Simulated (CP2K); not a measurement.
# CH3ITe (SMILES [TeH]CI): GFN0-xTB

Aim: the energy difference between two shapes of CH3ITe at GFN0-xTB, from 2 runs. 

The results are computed with CP2K 2026.2.

4 further runs of the same task are left out: 1 that didn't finish, 3 set aside as unsound or not needed.

### Step 1. The system as given

CH3ITe has 6 atoms, charge 0, and is taken as a singlet. SMILES: `[TeH]CI`. Geometry: a GFN2-xTB relaxation, a rough one for these elements and not checked as a minimum. This is one conformer, not always the lowest.

Bond lengths: Te1–C2 2.163 Å, C2–I3 2.154 Å, Te1–H4 1.641 Å, C2–H5 1.081 Å, C2–H6 1.082 Å. Angles: Te1–C2–I3 115.2°, Te1–C2–H5 110.7°, Te1–C2–H6 107.3°, I3–C2–H5 106.9°, I3–C2–H6 106.8°, C2–Te1–H4 91.4°, H5–C2–H6 109.8°.

### Step 2. Energy and forces at GFN0-xTB

molecule.xyz

```xyz
6

Te    -1.413300    -1.019260    -0.095640
C      0.482250    -0.068450     0.329130
I      0.428520     2.083310     0.423210
H     -1.521850    -0.247620    -1.539420
H      1.218170    -0.331880    -0.417990
H      0.806200    -0.416100     1.300710
```

calc.inp

```
&FORCE_EVAL
   METHOD QS
   &DFT
      &QS
         METHOD XTB
         EPS_DEFAULT 1.0E-10
         &XTB
            GFN_TYPE 0
            CHECK_ATOMIC_CHARGES F
         &END XTB
      &END QS
      &POISSON
         PERIODIC NONE
         POISSON_SOLVER ANALYTIC
      &END POISSON
      &SCF
         SCF_GUESS ATOMIC
         EPS_SCF 1.0E-07
         MAX_SCF 150
         ADDED_MOS 4
         &DIAGONALIZATION
            ALGORITHM STANDARD
         &END DIAGONALIZATION
         &MIXING
            METHOD DIRECT_P_MIXING
            ALPHA 0.4
         &END MIXING
         &SMEAR ON
            METHOD FERMI_DIRAC
            ELECTRONIC_TEMPERATURE [K] 300
         &END SMEAR
      &END SCF
      &PRINT
         &MOMENTS
            PERIODIC F
            REFERENCE COM
            MAX_MOMENT 1
         &END MOMENTS
         &MO ON
            ENERGIES T
            OCCUPATION_NUMBERS T
            NDIGITS 6
            &EACH
               QS_SCF 0
            &END EACH
            ADD_LAST NUMERIC
         &END MO
         &HIRSHFELD OFF
         &END HIRSHFELD
      &END PRINT
   &END DFT
   &SUBSYS
      &CELL
         ABC 12.7 13.1 12.8
         PERIODIC NONE
      &END CELL
      &TOPOLOGY
         COORD_FILE_NAME molecule.xyz
         COORD_FILE_FORMAT XYZ
         &CENTER_COORDINATES
         &END CENTER_COORDINATES
      &END TOPOLOGY
   &END SUBSYS
   &PRINT
      &FORCES ON
      &END FORCES
   &END PRINT
&END FORCE_EVAL
&GLOBAL
   PROJECT calc
   RUN_TYPE ENERGY_FORCE
   PRINT_LEVEL MEDIUM
&END GLOBAL
```

Run with:

```console
$ OMP_NUM_THREADS=1 cp2k.psmp calc.inp > calc.out
```

What it wrote:

```text
CP2K| version string:                                       CP2K version 2026.2
[...]
 GLOBAL| Method name                                                        CP2K
[...]
 GLOBAL| Run type                                                   ENERGY_FORCE
[...]
                             - Atoms:                                          6
[...]
                             - Spherical basis functions:                     28
[...]
 Number of electrons:                                                         20
[...]
  Fermi energy:                                                -0.32099341335130
[...]
 TB_DIPOLE| Moment [Debye]          1.10107009      -1.54796007       0.01961630
 TB_DIPOLE| Derivative [a.u.]       0.00000000       0.00000000       0.00000000
[...]
 ENERGY| Total FORCE_EVAL ( QS ) energy [hartree]            -10.424435908101403
 FORCES| Atomic forces [hartree/bohr]
 FORCES|   Atom     x               y               z               |f|
 FORCES|      1  1.60756739E-03  3.49187195E-03 -5.16111877E-03   6.43541682E-03
 FORCES|      2 -2.83606650E-03  4.96006401E-03  4.08191575E-04   5.72818719E-03
 FORCES|      3 -1.30241197E-03  1.59141901E-03 -3.43357516E-04   2.08489467E-03
 FORCES|      4 -5.35826128E-04 -2.71151746E-03  4.36371974E-03   5.16541252E-03
 FORCES|      5  1.93928198E-03 -3.62227492E-03 -3.52262008E-03   5.41207376E-03
 FORCES|      6  1.12745523E-03 -3.70956259E-03  4.25518506E-03   5.75661444E-03
 FORCES| Sum     9.12898229E-17  1.64798730E-17  1.35308431E-16
 FORCES| Total atomic force                                       1.64054227E-16
[...]
```

It took 0.4 s on 1 thread of Arm Neoverse N1, shared host; peak memory 0.14 GiB.

### Step 3. The distorted shape

molecule.xyz

```xyz
6

Te    -1.411438    -1.001464    -0.073172
C      0.422818    -0.002323     0.273785
I      0.517007     2.135567     0.368854
H     -1.545289    -0.313043    -1.566726
H      1.245358    -0.390761    -0.342870
H      0.746704    -0.464272     1.280252
```

gas.inp

```
&GLOBAL
 PROJECT_NAME gas
 RUN_TYPE ENERGY_FORCE
 PRINT_LEVEL MEDIUM
&END GLOBAL
&FORCE_EVAL
 METHOD QUICKSTEP
 &DFT
  &QS
   METHOD XTB
   EPS_DEFAULT 1.0E-10
   &XTB
    GFN_TYPE 0
    CHECK_ATOMIC_CHARGES F
   &END XTB
  &END QS
  &POISSON
   PERIODIC NONE
   POISSON_SOLVER ANALYTIC
  &END POISSON
  &SCF
   SCF_GUESS ATOMIC
   EPS_SCF 1.0E-07
   MAX_SCF 150
   ADDED_MOS 4
   &DIAGONALIZATION
    ALGORITHM STANDARD
   &END DIAGONALIZATION
   &MIXING
    METHOD DIRECT_P_MIXING
    ALPHA 0.4
   &END MIXING
   &SMEAR ON
    METHOD FERMI_DIRAC
    ELECTRONIC_TEMPERATURE [K] 300
   &END SMEAR
  &END SCF
  ! extra output
  &PRINT
   &MOMENTS
    PERIODIC F
    REFERENCE COM
    MAX_MOMENT 1
   &END MOMENTS
   &MO ON
    ENERGIES T
    OCCUPATION_NUMBERS T
    NDIGITS 6
    &EACH
     QS_SCF 0
    &END EACH
    ADD_LAST NUMERIC
   &END MO
   &HIRSHFELD OFF
   &END HIRSHFELD
  &END PRINT
 &END DFT
 &SUBSYS
  ! vacuum box
  &CELL
   ABC 12.8 13.1 12.8
   PERIODIC NONE
  &END CELL
  &TOPOLOGY
   COORD_FILE_NAME molecule.xyz
   COORD_FILE_FORMAT XYZ
   &CENTER_COORDINATES
   &END CENTER_COORDINATES
  &END TOPOLOGY
 &END SUBSYS
 &PRINT
  &FORCES ON
  &END FORCES
 &END PRINT
&END FORCE_EVAL
```

Run with:

```console
$ OMP_NUM_THREADS=1 cp2k.psmp gas.inp > gas.out
```

What it wrote:

```text
CP2K| version string:                                       CP2K version 2026.2
[...]
 GLOBAL| Method name                                                        CP2K
[...]
 GLOBAL| Run type                                                   ENERGY_FORCE
[...]
                             - Atoms:                                          6
[...]
                             - Spherical basis functions:                     28
[...]
 Number of electrons:                                                         20
[...]
  Fermi energy:                                                -0.32079418756664
[...]
 TB_DIPOLE| Moment [Debye]          0.85182655      -1.38315559      -0.01147806
 TB_DIPOLE| Derivative [a.u.]       0.00000000       0.00000000       0.00000000
[...]
 ENERGY| Total FORCE_EVAL ( QS ) energy [hartree]            -10.418844472622295
 FORCES| Atomic forces [hartree/bohr]
 FORCES|   Atom     x               y               z               |f|
 FORCES|      1 -7.24493639E-03  3.14963542E-03 -1.28978705E-02   1.51249585E-02
 FORCES|      2  2.99780858E-02 -2.25774130E-02  3.26743084E-02   4.97597793E-02
 FORCES|      3 -1.27645994E-03 -1.42801701E-03 -1.86773580E-04   1.92443939E-03
 FORCES|      4 -1.79377200E-03 -4.21465947E-03  6.09284793E-03   7.62258279E-03
 FORCES|      5 -8.20150906E-03  6.10519135E-03 -8.25234039E-03   1.31392250E-02
 FORCES|      6 -1.14614084E-02  1.89652627E-02 -1.74301718E-02   2.81931900E-02
 FORCES| Sum    -2.94902991E-17  1.94289029E-16  1.63064007E-16
 FORCES| Total atomic force                                       2.55358131E-16
[...]
```

Run time: 0.4 s. Hardware: 1 thread of Arm Neoverse N1, shared host; peak memory 0.14 GiB.

### Step 4. What came out

Level: GFN0-xTB.

| quantity | value |
| --- | --- |
| first shape: total energy | -10.42444 Eh |
| first shape: dipole moment (from atomic charges alone) | 1.90 D |
| first shape: HOMO energy | -11.09 eV |
| first shape: LUMO energy | -7.84 eV |
| first shape: HOMO–LUMO gap | 3.25 eV |
| first shape: dispersion energy | -3.60 kJ/mol |
| first shape: largest force on an atom | 0.331 eV/Å |
| distorted shape: total energy | -10.41884 Eh |
| distorted shape: dipole moment (from atomic charges alone) | 1.62 D |
| distorted shape: HOMO energy | -11.11 eV |
| distorted shape: LUMO energy | -7.83 eV |
| distorted shape: HOMO–LUMO gap | 3.27 eV |
| distorted shape: dispersion energy | -3.61 kJ/mol |
| distorted shape: largest force on an atom | 2.559 eV/Å |
| energy change with the atoms displaced | 0.152 eV |

**Reading.** With the atoms displaced the energy rises by 0.15 eV (3.5 kcal/mol). The first shape isn't relaxed at this level, so the change isn't measured from a minimum. The largest force (first shape) is 0.33 eV/Å: the shape isn't a stationary point for this species at this level. The dipole (first shape) comes from point charges on the atoms alone, without atomic dipoles, so it is partial. The dipole (distorted shape) comes from point charges on the atoms alone, without atomic dipoles, so it is partial.
